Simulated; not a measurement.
# Cs started on a Ca site and Ca started on a Cs site in perovskite CsCaF3, 40 atoms, charge 0, part 2 of 3

unnamed code, PAW.

## Step 3: HSE06 single point

in.yaml

```yaml
crystal:
  lattice:
    - [8.988828, 0.000000, 0.000000]
    - [0.000000, 8.988828, 0.000000]
    - [0.000000, 0.000000, 8.988828]
  atoms:
    - { symbol: Ca, position: [0.057663, 0.059078, 0.967114] }
    - { symbol: Ca, position: [0.254327, 0.261977, 0.744577] }
    - { symbol: Ca, position: [0.247139, 0.749342, 0.242465] }
    - { symbol: Ca, position: [0.254812, 0.753377, 0.749897] }
    - { symbol: Ca, position: [0.764284, 0.246715, 0.247537] }
    - { symbol: Ca, position: [0.751194, 0.253290, 0.752725] }
    - { symbol: Ca, position: [0.752060, 0.750159, 0.250840] }
    - { symbol: Ca, position: [0.753051, 0.750653, 0.761022] }
    - { symbol: Cs, position: [0.983735, 0.982346, 0.506288] }
    - { symbol: Cs, position: [0.005076, 0.505046, 0.008596] }
    - { symbol: Cs, position: [0.996893, 0.519905, 0.504463] }
    - { symbol: Cs, position: [0.508233, 0.998999, 0.001982] }
    - { symbol: Cs, position: [0.525012, 0.995450, 0.504563] }
    - { symbol: Cs, position: [0.497722, 0.491502, 0.018409] }
    - { symbol: Cs, position: [0.509439, 0.509982, 0.494629] }
    - { symbol: Cs, position: [0.252551, 0.215939, 0.283434] }
    - { symbol: F, position: [0.246412, 0.237265, 0.980468] }
    - { symbol: F, position: [0.135886, 0.246629, 0.544584] }
    - { symbol: F, position: [0.263272, 0.705997, 0.991516] }
    - { symbol: F, position: [0.255913, 0.789643, 0.497033] }
    - { symbol: F, position: [0.711698, 0.252901, 0.997302] }
    - { symbol: F, position: [0.780870, 0.248125, 0.503195] }
    - { symbol: F, position: [0.743625, 0.743440, 0.005442] }
    - { symbol: F, position: [0.745174, 0.750173, 0.506990] }
    - { symbol: F, position: [0.979019, 0.197240, 0.148198] }
    - { symbol: F, position: [0.994829, 0.238245, 0.809556] }
    - { symbol: F, position: [0.997810, 0.746523, 0.262151] }
    - { symbol: F, position: [0.003769, 0.759127, 0.763015] }
    - { symbol: F, position: [0.534177, 0.269110, 0.282458] }
    - { symbol: F, position: [0.499999, 0.243762, 0.718942] }
    - { symbol: F, position: [0.499475, 0.759295, 0.253376] }
    - { symbol: F, position: [0.503685, 0.769161, 0.749658] }
    - { symbol: F, position: [0.201603, 0.960291, 0.131734] }
    - { symbol: F, position: [0.223802, 0.004282, 0.780055] }
    - { symbol: F, position: [0.245700, 0.514641, 0.271682] }
    - { symbol: F, position: [0.259098, 0.506806, 0.726616] }
    - { symbol: F, position: [0.741080, 0.996834, 0.261726] }
    - { symbol: F, position: [0.766485, 0.001778, 0.764990] }
    - { symbol: F, position: [0.769338, 0.499756, 0.253242] }
    - { symbol: F, position: [0.752791, 0.502046, 0.752383] }
  symmetry: { detect: false }
kpoints:
  mp_grid: { grid: [1, 1, 1], shift: [0.25, 0.25, 0.25] }
hamiltonian:
  xc: hse06
scf:
  occupations: { method: fermi_dirac, width: 0.01 }
output:
  forces: true
  eigenvalues: true
  populations: true
  eigenstates: { kpoints: [[0.25, 0.25, 0.25]], e_range: [-6.0, 6.0], localisation: true }
```

Command:

```sh
> dft run in.yaml --threads 8 --pin off --max-ram 13300MiB --runs-dir r --events-out ev --progress --plain
```

The program printed:

```text
Pseudopotentials: kind: paw
Functional definition: HSE06
  parameter a = 0.25
  parameter omega = 0.11/bohr
  exchange = pbe_x - a*pbe_x_sr(omega) + a*exact_x_sr(omega)
  correlation = pbe_c
Crystal: 40 atoms, lattice volume = 726.289 Å³
Basis set: ecut = 420 eV, 14147 PW (Γ), exchange–correlation on 128×128×128 points (8 copies of the dense FFT grid, shifted against one another)
Bands: 200, of which v1, the nominal top of the filled ones, is band 160 counted from 1 (159 counted from 0)
Symmetry: 1 space group operations
k-points: 1
Non-local potential: Ca, projectors of the file, l = 0: 3, l = 1: 2, l = 2: 2
Non-local potential: Cs, projectors of the file, l = 0: 3, l = 1: 2, l = 2: 2, l = 3: 2
Non-local potential: F, projectors of the file, l = 0: 2, l = 1: 2, l = 2: 1
PAW form: soft (Blöchl's): semilocal exchange-correlation on the pseudo side does not see the compensation charge
PAW frozen core: Ca, regenerated for the run's functional, and the local potential with it (the file was generated under x = pbe(κ = 0.804, μ = 0.2195149727645171), c = pbe(β = 0.06672455060314922))
PAW frozen core: Cs, regenerated for the run's functional, and the local potential with it (the file was generated under x = pbe(κ = 0.804, μ = 0.2195149727645171), c = pbe(β = 0.06672455060314922))
PAW frozen core: F, regenerated for the run's functional, and the local potential with it (the file was generated under x = pbe(κ = 0.804, μ = 0.2195149727645171), c = pbe(β = 0.06672455060314922))
PAW one-centre angular grid: Ca, 110 points (default); XC on 64 Gauss nodes
PAW one-centre angular grid: Cs, 194 points (default); XC on 96 Gauss nodes
PAW one-centre angular grid: F, 110 points (default); XC on 64 Gauss nodes
Initial density: superposition of atomic densities (neutral atoms: chi_scale 0, normalization atom), corrected by the library's trained network
Initial wavefunctions: pseudopotential atomic-orbital guess
Functional: x = pbe(κ = 0.804, μ = 0.2195149727645171), c = pbe(β = 0.06672455060314922), warm-up for x = pbe(κ = 0.804, μ = 0.2195149727645171) + 0.25 (exact − pbe) at short range (hse, ω = 0.20786987370883472 Å⁻¹), c = pbe(β = 0.06672455060314922); HSE06 as pw.x's `hse` composes it (authors' and Libxc's form: `xc: wpbeh`)
SCF iter   1: F=—  HF=-79369.680482 eV  |F-HF|=—  |Δ(HF+E_count)|=         —  Δρ=9.73e-4  dr2=1.39e-2  ethr=1.77e-3  ⟨swp⟩=16.0  Hψ=1214  notcnv=0
preconditioner: auto → none  [insulator: Δε(μ)=6.774 eV  Ē_g=16.668 eV  σ=0.010 eV  W_gap=1.00  n_scr=170 (ndim 8)  ℏωp=24.0 eV  f_vac=0.055  D(μ)=0.00/eV (n_scr^D=0)]
SCF iter   2: F=-79369.690190 eV  HF=-79369.690509 eV  |F-HF|=3.19e-4  |Δ(HF+E_count)|=   1.00e-2  Δρ=6.84e-4  dr2=2.38e-3  ethr=4.36e-6  ⟨swp⟩=11.0  Hψ=839  notcnv=0
SCF 1 stopped early in 2 iterations: F = -79369.690190 eV  dr2 = 2.38e-3
Initial density: handed on by an earlier stage of this run
Initial wavefunctions: those handed on with the density
Functional: x = pbe(κ = 0.804, μ = 0.2195149727645171) + 0.25 (exact − pbe) at short range (hse, ω = 0.20786987370883472 Å⁻¹), c = pbe(β = 0.06672455060314922); HSE06 as pw.x's `hse` composes it (authors' and Libxc's form: `xc: wpbeh`)
Exchange kernel: α = 0.2500, screened, ω = 0.2079 Å⁻¹, Wigner–Seitz truncation, v(0) = 849.2312 eV·Å³, q-mesh 1×1×1, nearest image of the exchange supercell L = 8.99 Å, pair-density grid 45×45×45, without the augmentation charges, whose exchange is taken in its separable form (sized by the pseudopotential files, 64×64×64 at the most)
Frozen-core exchange: fock
SCF iter   1: F=—  HF=-79412.289626 eV  |F-HF|=—  |Δ(HF+E_count)|=         —  Δρ=8.44e-3  dr2=6.64e-1  ethr=7.44e-6  ⟨swp⟩=13.0  Hψ=1098  notcnv=0
preconditioner: auto → none  [insulator: Δε(μ)=8.878 eV  Ē_g=19.402 eV  σ=0.010 eV  W_gap=1.00  n_scr=170 (ndim 8)  ℏωp=24.0 eV  f_vac=0.055  D(μ)=0.00/eV (n_scr^D=0)]
SCF iter   2: F=—  HF=-79412.097694 eV  |F-HF|=—  |Δ(HF+E_count)|=   1.92e-1  Δρ=6.23e-3  dr2=9.66e-2  ethr=7.44e-6  ⟨swp⟩=8.0  Hψ=859  notcnv=0
SCF iter   3: F=—  HF=-79412.171011 eV  |F-HF|=—  |Δ(HF+E_count)|=   7.33e-2  Δρ=2.20e-3  dr2=2.16e-2  ethr=7.44e-6  ⟨swp⟩=7.0  Hψ=740  notcnv=0
SCF iter   4: F=—  HF=-79412.163058 eV  |F-HF|=—  |Δ(HF+E_count)|=   7.95e-3  Δρ=9.36e-4  dr2=3.95e-3  ethr=6.56e-6  ⟨swp⟩=5.0  Hψ=469  notcnv=0
iter 5 solved again at ethr=5.00e-8 eV; its pass at ethr=1.03e-6 eV (dr2=1.60e-4 eV) is discarded
SCF iter   5: F=—  HF=-79412.161888 eV  |F-HF|=—  |Δ(HF+E_count)|=   1.17e-3  Δρ=1.88e-4  dr2=7.26e-4  ethr=5.00e-8  ⟨swp⟩=3.0  Hψ=922  notcnv=0
SCF iter   6: F=—  HF=-79412.168009 eV  |F-HF|=—  |Δ(HF+E_count)|=   6.12e-3  Δρ=6.16e-4  dr2=1.81e-3  ethr=4.95e-8  ⟨swp⟩=6.0  Hψ=796  notcnv=0
SCF iter   7: F=-79412.167409 eV  HF=-79412.167416 eV  |F-HF|=6.90e-6  |Δ(HF+E_count)|=   5.93e-4  Δρ=4.42e-5  dr2=1.83e-5  ethr=4.95e-8  ⟨swp⟩=5.0  Hψ=578  notcnv=0
SCF 2 stopped early in 7 iterations: F = -79412.167409 eV  dr2 = 1.83e-5
  Residual-converged pass: ⟨swp⟩=4.0  Hψ=592  notcnv=0  max |occ|·‖R‖ = 4.6e-6 eV (tolerance 6.7e-6 eV)  dr2=1.83e-5  dr2_onsite=6.97e-7  max |Δocc| = 0.0e0
hybrid outer 1: dexx = +1.155e-1 eV, tail = 1.85e-4 eV
SCF iter   1: F=—  HF=-79412.167288 eV  |F-HF|=—  |Δ(HF+E_count)|=         —  Δρ=1.08e-4  dr2=5.32e-5  ethr=2.89e-7  ⟨swp⟩=10.0  Hψ=658  notcnv=0
preconditioner: auto → none  [insulator: Δε(μ)=8.689 eV  Ē_g=19.259 eV  σ=0.010 eV  W_gap=1.00  n_scr=170 (ndim 8)  ℏωp=24.0 eV  f_vac=0.063  D(μ)=0.00/eV (n_scr^D=0)]
SCF iter   2: F=—  HF=-79412.167272 eV  |F-HF|=—  |Δ(HF+E_count)|=   1.67e-5  Δρ=1.75e-5  dr2=1.07e-6  ethr=1.62e-8  ⟨swp⟩=4.0  Hψ=441  notcnv=0
SCF iter   3: F=—  HF=-79412.167274 eV  |F-HF|=—  |Δ(HF+E_count)|=   2.29e-6  Δρ=9.85e-6  dr2=3.68e-7  ethr=2.48e-10  ⟨swp⟩=8.0  Hψ=697  notcnv=0
SCF iter   4: F=—  HF=-79412.167274 eV  |F-HF|=—  |Δ(HF+E_count)|=   8.09e-8  Δρ=3.31e-6  dr2=6.73e-8  ethr=1.10e-10  ⟨swp⟩=4.0  Hψ=498  notcnv=0
SCF iter   5: F=-79412.167274 eV  HF=-79412.167274 eV  |F-HF|=1.91e-9  |Δ(HF+E_count)|=   1.69e-8  Δρ=8.37e-7  dr2=4.04e-9  ethr=1.59e-11  ⟨swp⟩=4.0  Hψ=449  notcnv=0
SCF 3 converged in 5 iterations: F = -79412.167274 eV  dr2 = 4.04e-9
  Residual-converged pass: ⟨swp⟩=3.0  Hψ=404  notcnv=0  max |occ|·‖R‖ = 1.7e-6 eV (tolerance 2.0e-6 eV)  dr2=3.87e-9  dr2_onsite=2.01e-10  max |Δocc| = 0.0e0
[... from here the SCF cycle lines were not kept, up to the last twenty ...]
hybrid outer 2: dexx = +2.559e-6 eV, tail = 4.86e-8 eV, Δε = 3.52e-3 eV (about 6.22e-5 eV left of the loop's levels), ΔF = 6.42e-3 eV/Å (tail 5.38e-4)
NSCF: frozen V_eff on 1 k-points
hybrid SCF converged: 2 outer / 12 inner (+2 warm-up), last move |dexx| = 2.56e-6 eV, tail = 4.86e-8 eV
Stability not checked: this state was not tested for a lower state beside it, because the functional holds exact exchange (a hybrid, or Hartree-Fock), whose exchange loop this test does not read (fock_operator; see scf.lower_state_search)
Free energy (F): -79412.167274 eV
Harris-Foulkes:  -79412.167274 eV  (|F-HF|=1.91e-9)
Internal energy: -79412.167274 eV  (E = F + TS)
E sigma→0 (E₀):  -79412.167274 eV
Fermi energy:    6.379997 eV
--- Per-component energies (eV) ---
  E_band       = -2578.731922
  E_kinetic    = 8423.016590
  E_local      = -23545.025641  (includes V_loc(G=0)·N_el)
  E_nonlocal   = 2476.886610
  E_hartree    = 8955.607508
  E_xc         = -3558.074943
  E_vxc        = -3884.877162  (∫ρ·V_xc dr)
  E_exx        = -1004.066065  (= α·E_x^exact, valence–valence)
  E_paw        = -52150.311414  (= ΣΔE_a)
  E_vpaw       = -1951.869342  (= ΣTr[D̂ρ^β])
  E_aug_tail   = 0.049346  (compensation charges beyond the density's cutoff)
  E_ewald      = -19007.044314
  E_core_change = -3.204958  (= ΣΔE_core)
  E_smearing   = -0.000000  (= −TS)
  E_closure    = 0.000008  (closes the sum)
  Σ components = -79412.167274   (vs F -79412.167274, Δ=0.00e0)
--- Forces (eV/Å), atoms counted from 1 ---
  atom   1  Ca    -0.08330926    -0.07784802    -0.01739574
  atom   2  Ca     0.00373484     0.00462472    -0.00259278
  atom   3  Ca     0.00559767     0.02551104    -0.00447103
  atom   4  Ca     0.01232126     0.01093143    -0.00826203
  atom   5  Ca     0.04677576     0.00119084    -0.00953308
  atom   6  Ca     0.00369882     0.00989206    -0.01202735
  atom   7  Ca    -0.00520184    -0.00688017     0.00024443
  atom   8  Ca    -0.00853445    -0.00388852    -0.00158249
  atom   9  Cs     0.02644301     0.01797559    -0.03520164
  atom  10  Cs     0.00605762    -0.00115811    -0.00102477
  atom  11  Cs     0.00463901    -0.01852590     0.00247744
  atom  12  Cs    -0.00999364     0.00807877     0.00675266
  atom  13  Cs    -0.06350935     0.02122389    -0.00101149
  atom  14  Cs    -0.01371919    -0.00931831    -0.02472297
  atom  15  Cs    -0.02424262    -0.00053812     0.01426861
  atom  16  Cs     0.01676342    -0.02330102     0.04917965
  atom  17  F      0.04203426     0.03995657    -0.00403063
  atom  18  F      0.00536033     0.00289467    -0.01272431
  atom  19  F      0.00044313     0.01471045     0.00704171
  atom  20  F      0.00449829    -0.00205905    -0.00770060
  atom  21  F      0.02370065    -0.00177525     0.00409204
  atom  22  F      0.00477173     0.00650856    -0.00694828
  atom  23  F      0.02200801     0.02118356     0.00420117
  atom  24  F      0.00438845    -0.00681826     0.00003602
  atom  25  F     -0.04786077    -0.00436244     0.04990388
  atom  26  F     -0.00745508     0.00273164    -0.02359610
  atom  27  F      0.00280034     0.02678476    -0.02606724
  atom  28  F      0.00164991     0.02379752     0.03786805
  atom  29  F     -0.01168247    -0.00730912     0.00050106
  atom  30  F     -0.00824543     0.00796705     0.00784388
  atom  31  F     -0.00543067     0.00339886     0.00132698
  atom  32  F     -0.00125314    -0.02210630     0.00129148
  atom  33  F     -0.00521522    -0.03631802     0.02391773
  atom  34  F      0.01329259    -0.01245260    -0.02863241
  atom  35  F     -0.00253936    -0.00768359     0.01174962
  atom  36  F      0.00321533    -0.00602208     0.00243286
  atom  37  F      0.02362964     0.00765987    -0.03146919
  atom  38  F      0.02555129    -0.00022682     0.02926206
  atom  39  F      0.00209391    -0.00603570     0.00237753
  atom  40  F     -0.00743893    -0.00229610     0.00227689
  max |Σ_I F_I| component: 1.62e-4 eV/Å
--- Band table (eV) ---
  k-point 0: bands = ["-37.1848", "-36.5021", "-36.4800", "-36.4498", "-36.3581", "-36.3490", "-36.1270", "-36.0446", "-20.3019", "-20.1917", "-20.0468", "-19.9124", "-19.9077", "-19.8882", "-19.8789", "-19.8526", "-19.8030", "-19.7637", "-19.7265", "-19.6795", "-19.6657", "-19.6096", "-19.5936", "-19.5869", "-19.5292", "-19.4523", "-19.4085", "-19.3569", "-19.3103", "-19.2771", "-19.1843", "-19.0366", "-16.7731", "-16.7042", "-16.5700", "-16.5610", "-16.4974", "-16.4694", "-16.4609", "-16.4442", "-16.4280", "-16.3767", "-16.0840", "-16.0549", "-16.0428", "-16.0216", "-15.9786", "-15.9177", "-15.8576", "-15.8512", "-15.8132", "-15.7697", "-15.6389", "-15.6179", "-15.5906", "-15.5770", "-15.5267", "-15.4481", "-15.4129", "-15.3654", "-15.3553", "-15.3120", "-15.2532", "-15.1328", "-3.3192", "-3.1501", "-3.0550", "-3.0033", "-2.9369", "-2.9007", "-2.8679", "-2.8231", "-2.7888", "-2.7278", "-2.7044", "-2.6731", "-2.6316", "-2.6017", "-2.5637", "-2.5478", "-2.5176", "-2.4747", "-2.4103", "-2.3951", "-2.3533", "-2.2164", "-2.0810", "-1.9801", "-0.6514", "-0.4215", "-0.3965", "-0.3595", "-0.2205", "-0.2002", "-0.1468", "-0.0882", "-0.0575", "-0.0414", "0.0170", "0.0441", "0.1176", "0.1365", "0.1703", "0.1866", "0.2024", "0.2421", "0.2848", "0.3152", "0.3456", "0.3532", "0.3631", "0.3852", "0.4027", "0.4346", "0.4544", "0.4969", "0.5041", "0.5330", "0.5539", "0.5619", "0.6007", "0.6230", "0.6388", "0.6819", "0.6924", "0.7032", "0.7335", "0.7648", "0.7749", "0.8055", "0.8176", "0.8282", "0.8544", "0.8676", "0.8897", "0.9157", "0.9357", "0.9542", "0.9647", "1.0126", "1.0282", "1.0615", "1.0762", "1.0956", "1.1156", "1.1440", "1.1852", "1.2058", "1.2112", "1.2701", "1.3011", "1.3749", "1.3961", "1.4432", "1.4858", "1.5087", "1.5490", "1.7055", "1.9492", "2.0364", "10.7236", "11.2097", "11.3440", "11.5761", "11.8451", "11.9341", "12.0509", "12.0962", "12.2126", "12.2368", "12.2939", "12.3607", "12.3904", "12.4448", "12.4971", "12.5454", "12.5761", "12.6507", "12.6675", "12.7277", "12.7680", "12.8118", "12.8294", "12.8916", "12.9565", "13.0282", "13.0703", "13.1104", "13.1990", "13.2514", "13.2978", "13.3639", "13.4208", "13.4808", "13.4891", "13.5594", "13.6023", "13.6880", "13.7141", "13.7787"]
--- Löwdin populations: 40 sites ---
  site symbol       q [e]
     0     Ca      8.2150
     1     Ca      8.2299
     2     Ca      8.2365
     3     Ca      8.2383
     4     Ca      8.2346
     5     Ca      8.2382
     6     Ca      8.2421
     7     Ca      8.2419
     8     Cs      8.0901
     9     Cs      8.0926
    10     Cs      8.0925
    11     Cs      8.0927
    12     Cs      8.0902
    13     Cs      8.0936
    14     Cs      8.0934
    15     Cs      8.0884
    16      F      7.7935
    17      F      7.8064
    18      F      7.8010
    19      F      7.8011
    20      F      7.8015
    21      F      7.8003
    22      F      7.8010
    23      F      7.8022
    24      F      7.7986
    25      F      7.7920
    26      F      7.8017
    27      F      7.7996
    28      F      7.8068
    29      F      7.8002
    30      F      7.8011
    31      F      7.8009
    32      F      7.7998
    33      F      7.7939
    34      F      7.8033
    35      F      7.7989
    36      F      7.8014
    37      F      7.7991
    38      F      7.8009
    39      F      7.8003
  spilling = 0.006827 (of n_electrons = 320.000000)
```

Run time: 1.7 min. Hardware: 8 threads of Intel Xeon Platinum 8259CL at 2.50GHz, shared host; peak memory 3 GiB.

At the single k point (¼, ¼, ¼) the filled levels end at 2.036 eV and the empty ones begin at 10.724 eV, a spacing of 8.69 eV.

The states next to the gap (eigenstates.tsv), from the top filled level:

| level (eV) | spin | filling | atoms sharing it | main element | its share | largest atom |
| --- | --- | --- | --- | --- | --- | --- |
| -0.55 | both | 2.00 | 8.8 | F | 0.90 | F35 (0.24) |
| -0.53 | both | 2.00 | 3.6 | F | 0.93 | F35 (0.50) |
| -0.49 | both | 2.00 | 7.3 | F | 0.89 | F35 (0.27) |
| -0.33 | both | 2.00 | 10.2 | F | 0.86 | F35 (0.15) |
| -0.09 | both | 2.00 | 5.9 | F | 0.77 | F29 (0.29) |
| 0.00 | both | 2.00 | 4.8 | F | 0.78 | F18 (0.37) |
| 8.69 | both | 0.00 | 20.3 | F | 0.60 | Ca1 (0.15) |
| 9.17 | both | 0.00 | 17.2 | F | 0.48 | Ca1 (0.14) |

The largest force by HSE06 is 0.12 eV/Å, on Ca1: the geometry is not this level's minimum.

[end of part 2 of 3]
